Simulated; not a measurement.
# Filling a Woods-Saxon well (radius 1.58 bohr*, depth 42.0 hartree*, edge 0.18 bohr*), 22 to 29 electrons, part 2 of 3

a radial solver, non-relativistic spin-polarised Kohn-Sham, PBEsol, spherically averaged shells. Earlier steps stand in the parts before.

**4. Electron number 24**

Candidate: add 1f up. Settings:

```ini
kind = woods-saxon
xc = PBESOL
radius = 1.58  # bohr
depth = 42.0  # hartree
edge = 0.18  # bohr
z = 0  # e
electrons = 24
background = 0  # e
configuration = 1s2 1p6 1d10 2s2 1f(up 4, down 0)
```

Main fields of the result record, rounded:

```text
{
  "status": "converged",
  "energy_total [hartree]": -566.898243,
  "energy_kinetic [hartree]": 122.4984,
  "energy_external [hartree]": -919.7361,
  "energy_hartree [hartree]": 254.6217,
  "energy_xc [hartree]": -24.28221,
  "energy_background [hartree]": 0.0,
  "orbitals [level, occupation, hartree, mean radius in bohr]": [
    ["1s up", 1, -17.134, 0.875842],
    ["1p up", 3, -15.4653, 0.983301],
    ["1d up", 5, -13.107, 1.06336],
    ["2s up", 1, -10.9906, 0.81828],
    ["1f up", 4, -10.2053, 1.12961],
    ["1s down", 1, -17.0425, 0.870813],
    ["1p down", 3, -15.3526, 0.980687],
    ["1d down", 5, -12.9809, 1.06205],
    ["2s down", 1, -10.9248, 0.820149]
  ],
  "r2_mean [bohr^2]": 1.113964,
  "mag [bohr magneton]": 4,
  "err": 1.4e-09
}
```

Candidate: add 1f down. Changed: configuration = 1s2 1p6 1d10 2s2 1f(up 3, down 1).

Result:

```text
{
  "status": "converged",
  "energy_total [hartree]": -566.798337,
  "energy_kinetic [hartree]": 122.4881,
  "energy_external [hartree]": -919.718,
  "energy_hartree [hartree]": 254.6124,
  "energy_xc [hartree]": -24.18081,
  "energy_background [hartree]": 0.0,
  "orbitals [level, occupation, hartree, mean radius in bohr]": [
    ["1s up", 1, -17.1132, 0.874716],
    ["1p up", 3, -15.4398, 0.982742],
    ["1d up", 5, -13.0787, 1.0631],
    ["2s up", 1, -10.9766, 0.818691],
    ["1f up", 3, -10.1754, 1.12953],
    ["1s down", 1, -17.0677, 0.872224],
    ["1p down", 3, -15.3837, 0.981452],
    ["1d down", 5, -13.016, 1.06245],
    ["2s down", 1, -10.9439, 0.819617],
    ["1f down", 1, -10.109, 1.12929]
  ],
  "r2_mean [bohr^2]": 1.114048,
  "mag [bohr magneton]": 2,
  "err": 1.2e-09
}
```

Candidate: add 2p up. Changed: configuration = 1s2 1p6 1d10 2s2 1f(up 3, down 0) 2p(up 1, down 0).

Result:

```text
{
  "status": "converged",
  "energy_total [hartree]": -564.28187,
  "energy_kinetic [hartree]": 123.3263,
  "energy_external [hartree]": -918.8545,
  "energy_hartree [hartree]": 255.4164,
  "energy_xc [hartree]": -24.17013,
  "energy_background [hartree]": 0.0,
  "orbitals [level, occupation, hartree, mean radius in bohr]": [
    ["1s up", 1, -17.0769, 0.880887],
    ["1p up", 3, -15.4292, 0.985839],
    ["1d up", 5, -13.0836, 1.06503],
    ["2s up", 1, -10.902, 0.819675],
    ["1f up", 3, -10.1912, 1.13083],
    ["2p up", 1, -7.55476, 0.949578],
    ["1s down", 1, -16.9686, 0.879988],
    ["1p down", 3, -15.3175, 0.985078],
    ["1d down", 5, -12.9682, 1.06426],
    ["2s down", 1, -10.789, 0.818825]
  ],
  "r2_mean [bohr^2]": 1.108103,
  "mag [bohr magneton]": 4,
  "err": 1.3e-09
}
```

Candidate: move 1f up to 1f down: the same state as a run above.

Candidate: move 2s down to 1f up. Changed: configuration = 1s2 1p6 1d10 2s(up 1, down 0) 1f(up 5, down 0).

Result:

```text
{
  "status": "converged",
  "energy_total [hartree]": -566.157403,
  "energy_kinetic [hartree]": 124.4725,
  "energy_external [hartree]": -919.399,
  "energy_hartree [hartree]": 253.2837,
  "energy_xc [hartree]": -24.51461,
  "energy_background [hartree]": 0.0,
  "orbitals [level, occupation, hartree, mean radius in bohr]": [
    ["1s up", 1, -17.2761, 0.862438],
    ["1p up", 3, -15.5498, 0.978084],
    ["1d up", 5, -13.1649, 1.06088],
    ["2s up", 1, -11.255, 0.815978],
    ["1f up", 5, -10.2491, 1.12825],
    ["1s down", 1, -17.1045, 0.864211],
    ["1p down", 3, -15.3867, 0.976155],
    ["1d down", 5, -12.992, 1.05911]
  ],
  "r2_mean [bohr^2]": 1.126172,
  "mag [bohr magneton]": 6,
  "err": 1.3e-09
}
```

Candidate: move 2s down to 1f down. Changed: configuration = 1s2 1p6 1d10 2s(up 1, down 0) 1f(up 4, down 1).

Result:

```text
{
  "status": "converged",
  "energy_total [hartree]": -566.008406,
  "energy_kinetic [hartree]": 124.4615,
  "energy_external [hartree]": -919.3721,
  "energy_hartree [hartree]": 253.2666,
  "energy_xc [hartree]": -24.36442,
  "energy_background [hartree]": 0.0,
  "orbitals [level, occupation, hartree, mean radius in bohr]": [
    ["1s up", 1, -17.2574, 0.861285],
    ["1p up", 3, -15.526, 0.977529],
    ["1d up", 5, -13.1382, 1.06063],
    ["2s up", 1, -11.2424, 0.816447],
    ["1f up", 4, -10.221, 1.12818],
    ["1s down", 1, -17.1304, 0.865736],
    ["1p down", 3, -15.4192, 0.977018],
    ["1d down", 5, -13.0289, 1.05959],
    ["1f down", 1, -10.1057, 1.12746]
  ],
  "r2_mean [bohr^2]": 1.126328,
  "mag [bohr magneton]": 4,
  "err": 1e-09
}
```

| candidate | configuration | above the lowest (hartree*) |
| --- | --- | --- |
| add 1f up | 1s2 1p6 1d10 2s2 1f(up 4, down 0) | lowest |
| add 1f down | 1s2 1p6 1d10 2s2 1f(up 3, down 1) | 0.0999 |
| add 2p up | 1s2 1p6 1d10 2s2 1f(up 3, down 0) 2p(up 1, down 0) | 2.62 |
| move 1f up to 1f down | 1s2 1p6 1d10 2s2 1f(up 3, down 1) | 0.0999 |
| move 2s down to 1f up | 1s2 1p6 1d10 2s(up 1, down 0) 1f(up 5, down 0) | 0.741 |
| move 2s down to 1f down | 1s2 1p6 1d10 2s(up 1, down 0) 1f(up 4, down 1) | 0.890 |

The series goes on from 1s2 1p6 1d10 2s2 1f(up 4, down 0).

From the same record, its empty bound levels (hartree) and its density (bohr, e/bohr³):

```text
empty: [["2p up", -7.6078], ["1g up", -6.8493], ["2d up", -3.9524], ["1f down", -10.072], ["2p down", -7.533], ["1g down", -6.7125], ["2d down", -3.8692]]
r: [0.04222, 0.1483, 0.2544, 0.3605, 0.4666, 0.5726, 0.6787, 0.7848, 0.8909, 0.997, 1.103, 1.209, 1.315, 1.421, 1.527, 1.634, 1.74, 1.846, 1.952, 2.058]
n: [2.816, 2.687, 2.459, 2.218, 2.067, 2.085, 2.288, 2.59, 2.815, 2.773, 2.373, 1.707, 1.004, 0.4762, 0.1826, 0.05724, 0.01562, 0.003831, 0.0008828, 0.0001971]
```

**5. 25 electrons**

Candidate: add 1f up. Settings:

```ini
kind = woods-saxon
xc = PBESOL
radius = 1.58  # bohr
depth = 42.0  # hartree
edge = 0.18  # bohr
z = 0  # e
electrons = 25
background = 0  # e
configuration = 1s2 1p6 1d10 2s2 1f(up 5, down 0)
```

Main fields of the result record, rounded:

```text
{
  "status": "converged",
  "energy_total [hartree]": -576.722597,
  "energy_kinetic [hartree]": 129.8289,
  "energy_external [hartree]": -955.4399,
  "energy_hartree [hartree]": 274.4575,
  "energy_xc [hartree]": -25.56915,
  "energy_background [hartree]": 0.0,
  "orbitals [level, occupation, hartree, mean radius in bohr]": [
    ["1s up", 1, -16.3224, 0.879957],
    ["1p up", 3, -14.6701, 0.986732],
    ["1d up", 5, -12.3285, 1.06642],
    ["2s up", 1, -10.1988, 0.819163],
    ["1f up", 5, -9.44359, 1.13243],
    ["1s down", 1, -16.2107, 0.873893],
    ["1p down", 3, -14.533, 0.983619],
    ["1d down", 5, -12.1756, 1.06488],
    ["2s down", 1, -10.1196, 0.821399]
  ],
  "r2_mean [bohr^2]": 1.128569,
  "mag [bohr magneton]": 5,
  "err": 1.6e-09
}
```

Candidate: add 1f down. Changed: configuration = 1s2 1p6 1d10 2s2 1f(up 4, down 1).

Result:

```text
{
  "status": "converged",
  "energy_total [hartree]": -576.593744,
  "energy_kinetic [hartree]": 129.8155,
  "energy_external [hartree]": -955.4164,
  "energy_hartree [hartree]": 274.4456,
  "energy_xc [hartree]": -25.43841,
  "energy_background [hartree]": 0.0,
  "orbitals [level, occupation, hartree, mean radius in bohr]": [
    ["1s up", 1, -16.3027, 0.8789],
    ["1p up", 3, -14.6459, 0.98622],
    ["1d up", 5, -12.3018, 1.06619],
    ["2s up", 1, -10.1859, 0.819543],
    ["1f up", 4, -9.41551, 1.13237],
    ["1s down", 1, -16.236, 0.875301],
    ["1p down", 3, -14.5642, 0.984382],
    ["1d down", 5, -12.2107, 1.06529],
    ["2s down", 1, -10.1388, 0.820868],
    ["1f down", 1, -9.31926, 1.13205]
  ],
  "r2_mean [bohr^2]": 1.128671,
  "mag [bohr magneton]": 3,
  "err": 1.4e-09
}
```

Candidate: add 2p up. Changed: configuration = 1s2 1p6 1d10 2s2 1f(up 4, down 0) 2p(up 1, down 0).

Result:

```text
{
  "status": "converged",
  "energy_total [hartree]": -574.092559,
  "energy_kinetic [hartree]": 130.649,
  "energy_external [hartree]": -954.5435,
  "energy_hartree [hartree]": 275.2458,
  "energy_xc [hartree]": -25.44395,
  "energy_background [hartree]": 0.0,
  "orbitals [level, occupation, hartree, mean radius in bohr]": [
    ["1s up", 1, -16.2665, 0.885025],
    ["1p up", 3, -14.635, 0.989275],
    ["1d up", 5, -12.3061, 1.06807],
    ["2s up", 1, -10.1105, 0.82052],
    ["1f up", 4, -9.43033, 1.13363],
    ["2p up", 1, -6.77981, 0.951282],
    ["1s down", 1, -16.1375, 0.883081],
    ["1p down", 3, -14.4982, 0.988011],
    ["1d down", 5, -12.1631, 1.0671],
    ["2s down", 1, -9.98409, 0.820089]
  ],
  "r2_mean [bohr^2]": 1.122941,
  "mag [bohr magneton]": 5,
  "err": 1.5e-09
}
```

Candidate: move 1f up to 1f down: the same state as a run above.

Candidate: move 2s down to 1f up. Changed: configuration = 1s2 1p6 1d10 2s(up 1, down 0) 1f(up 6, down 0).

Result:

```text
{
  "status": "converged",
  "energy_total [hartree]": -576.024673,
  "energy_kinetic [hartree]": 131.8014,
  "energy_external [hartree]": -955.1153,
  "energy_hartree [hartree]": 273.1184,
  "energy_xc [hartree]": -25.82921,
  "energy_background [hartree]": 0.0,
  "orbitals [level, occupation, hartree, mean radius in bohr]": [
    ["1s up", 1, -16.4621, 0.866519],
    ["1p up", 3, -14.7526, 0.981494],
    ["1d up", 5, -12.3846, 1.06392],
    ["2s up", 1, -10.4621, 0.816785],
    ["1f up", 6, -9.48564, 1.13107],
    ["1s down", 1, -16.2717, 0.867307],
    ["1p down", 3, -14.5665, 0.9791],
    ["1d down", 5, -12.1863, 1.06195]
  ],
  "r2_mean [bohr^2]": 1.140285,
  "mag [bohr magneton]": 7,
  "err": 1.3e-09
}
```

Candidate: move 2s down to 1f down. Changed: configuration = 1s2 1p6 1d10 2s(up 1, down 0) 1f(up 5, down 1).

Result:

```text
{
  "status": "converged",
  "energy_total [hartree]": -575.848371,
  "energy_kinetic [hartree]": 131.7876,
  "energy_external [hartree]": -955.0834,
  "energy_hartree [hartree]": 273.0988,
  "energy_xc [hartree]": -25.65135,
  "energy_background [hartree]": 0.0,
  "orbitals [level, occupation, hartree, mean radius in bohr]": [
    ["1s up", 1, -16.4442, 0.865428],
    ["1p up", 3, -14.73, 0.98098],
    ["1d up", 5, -12.3594, 1.0637],
    ["2s up", 1, -10.4504, 0.817224],
    ["1f up", 5, -9.45911, 1.13102],
    ["1s down", 1, -16.2977, 0.86883],
    ["1p down", 3, -14.5989, 0.979959],
    ["1d down", 5, -12.2232, 1.06243],
    ["1f down", 1, -9.31571, 1.13023]
  ],
  "r2_mean [bohr^2]": 1.140454,
  "mag [bohr magneton]": 5,
  "err": 1e-09
}
```

| candidate | configuration | above the lowest (hartree*) |
| --- | --- | --- |
| add 1f up | 1s2 1p6 1d10 2s2 1f(up 5, down 0) | lowest |
| add 1f down | 1s2 1p6 1d10 2s2 1f(up 4, down 1) | 0.129 |
| add 2p up | 1s2 1p6 1d10 2s2 1f(up 4, down 0) 2p(up 1, down 0) | 2.63 |
| move 1f up to 1f down | 1s2 1p6 1d10 2s2 1f(up 4, down 1) | 0.129 |
| move 2s down to 1f up | 1s2 1p6 1d10 2s(up 1, down 0) 1f(up 6, down 0) | 0.698 |
| move 2s down to 1f down | 1s2 1p6 1d10 2s(up 1, down 0) 1f(up 5, down 1) | 0.874 |

Lowest: 1s2 1p6 1d10 2s2 1f(up 5, down 0).

**6. Electron number 26**

Candidate: add 1f up. Settings:

```ini
kind = woods-saxon
xc = PBESOL
radius = 1.58  # bohr
depth = 42.0  # hartree
edge = 0.18  # bohr
z = 0  # e
electrons = 26
background = 0  # e
configuration = 1s2 1p6 1d10 2s2 1f(up 6, down 0)
```

Main fields of the result record, rounded:

```text
{
  "status": "converged",
  "energy_total [hartree]": -585.785755,
  "energy_kinetic [hartree]": 137.0994,
  "energy_external [hartree]": -991.0166,
  "energy_hartree [hartree]": 295.0127,
  "energy_xc [hartree]": -26.88119,
  "energy_background [hartree]": 0.0,
  "orbitals [level, occupation, hartree, mean radius in bohr]": [
    ["1s up", 1, -15.5132, 0.883991],
    ["1p up", 3, -13.8767, 0.990103],
    ["1d up", 5, -11.5514, 1.06943],
    ["2s up", 1, -9.40884, 0.820068],
    ["1f up", 6, -8.68291, 1.13523],
    ["1s down", 1, -15.382, 0.876956],
    ["1p down", 3, -13.7163, 0.986533],
    ["1d down", 5, -11.3731, 1.0677],
    ["2s down", 1, -9.31711, 0.822641]
  ],
  "r2_mean [bohr^2]": 1.142502,
  "mag [bohr magneton]": 6,
  "err": 1.9e-09
}
```

Candidate: add 1f down. Changed: configuration = 1s2 1p6 1d10 2s2 1f(up 5, down 1).

Result:

```text
{
  "status": "converged",
  "energy_total [hartree]": -585.62962,
  "energy_kinetic [hartree]": 137.083,
  "energy_external [hartree]": -990.988,
  "energy_hartree [hartree]": 294.9981,
  "energy_xc [hartree]": -26.72281,
  "energy_background [hartree]": 0.0,
  "orbitals [level, occupation, hartree, mean radius in bohr]": [
    ["1s up", 1, -15.4944, 0.882994],
    ["1p up", 3, -13.8538, 0.98963],
    ["1d up", 5, -11.5261, 1.06922],
    ["2s up", 1, -9.3969, 0.82042],
    ["1f up", 5, -8.65638, 1.13518],
    ["1s down", 1, -15.4074, 0.878362],
    ["1p down", 3, -13.7476, 0.987293],
    ["1d down", 5, -11.4081, 1.0681],
    ["2s down", 1, -9.33639, 0.82211],
    ["1f down", 1, -8.53203, 1.1348]
  ],
  "r2_mean [bohr^2]": 1.142619,
  "mag [bohr magneton]": 4,
  "err": 1.6e-09
}
```

Candidate: add 2p up. Changed: configuration = 1s2 1p6 1d10 2s2 1f(up 5, down 0) 2p(up 1, down 0).

Result:

```text
{
  "status": "converged",
  "energy_total [hartree]": -583.142829,
  "energy_kinetic [hartree]": 137.9117,
  "energy_external [hartree]": -990.1052,
  "energy_hartree [hartree]": 295.7942,
  "energy_xc [hartree]": -26.74353,
  "energy_background [hartree]": 0.0,
  "orbitals [level, occupation, hartree, mean radius in bohr]": [
    ["1s up", 1, -15.4584, 0.889079],
    ["1p up", 3, -13.8426, 0.99265],
    ["1d up", 5, -11.5299, 1.07108],
    ["2s up", 1, -9.32091, 0.821393],
    ["1f up", 5, -8.67038, 1.13641],
    ["2p up", 1, -6.00661, 0.953011],
    ["1s down", 1, -15.3095, 0.886156],
    ["1p down", 3, -13.682, 0.990924],
    ["1d down", 5, -11.3608, 1.06991],
    ["2s down", 1, -9.18194, 0.821347]
  ],
  "r2_mean [bohr^2]": 1.137092,
  "mag [bohr magneton]": 6,
  "err": 1.8e-09
}
```

Candidate: move 1f up to 1f down: the same state as a run above.

Candidate: move 2s down to 1f up. Changed: configuration = 1s2 1p6 1d10 2s(up 1, down 0) 1f(up 7, down 0).

Result:

```text
{
  "status": "converged",
  "energy_total [hartree]": -585.129074,
  "energy_kinetic [hartree]": 139.0702,
  "energy_external [hartree]": -990.7045,
  "energy_hartree [hartree]": 293.6727,
  "energy_xc [hartree]": -27.16749,
  "energy_background [hartree]": 0.0,
  "orbitals [level, occupation, hartree, mean radius in bohr]": [
    ["1s up", 1, -15.6506, 0.870527],
    ["1p up", 3, -13.9575, 0.984848],
    ["1d up", 5, -11.6059, 1.06692],
    ["2s up", 1, -9.67117, 0.817611],
    ["1f up", 7, -8.72337, 1.13386],
    ["1s down", 1, -15.4421, 0.870387],
    ["1p down", 3, -13.7492, 0.982026],
    ["1d down", 5, -11.3834, 1.06477]
  ],
  "r2_mean [bohr^2]": 1.153765,
  "mag [bohr magneton]": 8,
  "err": 1.3e-09
}
```

Candidate: move 2s down to 1f down. Changed: configuration = 1s2 1p6 1d10 2s(up 1, down 0) 1f(up 6, down 1).

Result:

```text
{
  "status": "converged",
  "energy_total [hartree]": -584.926946,
  "energy_kinetic [hartree]": 139.0536,
  "energy_external [hartree]": -990.6677,
  "energy_hartree [hartree]": 293.6506,
  "energy_xc [hartree]": -26.96346,
  "energy_background [hartree]": 0.0,
  "orbitals [level, occupation, hartree, mean radius in bohr]": [
    ["1s up", 1, -15.6334, 0.86949],
    ["1p up", 3, -13.9359, 0.984368],
    ["1d up", 5, -11.5819, 1.06672],
    ["2s up", 1, -9.66034, 0.818024],
    ["1f up", 6, -8.69822, 1.13382],
    ["1s down", 1, -15.4681, 0.871908],
    ["1p down", 3, -13.7817, 0.982882],
    ["1d down", 5, -11.4202, 1.06525],
    ["1f down", 1, -8.52825, 1.13298]
  ],
  "r2_mean [bohr^2]": 1.153946,
  "mag [bohr magneton]": 6,
  "err": 1.2e-09
}
```

| candidate | configuration | above the lowest (hartree*) |
| --- | --- | --- |
| add 1f up | 1s2 1p6 1d10 2s2 1f(up 6, down 0) | lowest |
| add 1f down | 1s2 1p6 1d10 2s2 1f(up 5, down 1) | 0.156 |
| add 2p up | 1s2 1p6 1d10 2s2 1f(up 5, down 0) 2p(up 1, down 0) | 2.64 |
| move 1f up to 1f down | 1s2 1p6 1d10 2s2 1f(up 5, down 1) | 0.156 |
| move 2s down to 1f up | 1s2 1p6 1d10 2s(up 1, down 0) 1f(up 7, down 0) | 0.657 |
| move 2s down to 1f down | 1s2 1p6 1d10 2s(up 1, down 0) 1f(up 6, down 1) | 0.859 |

Lowest: 1s2 1p6 1d10 2s2 1f(up 6, down 0).

(Part 2 of 3 ends here.)
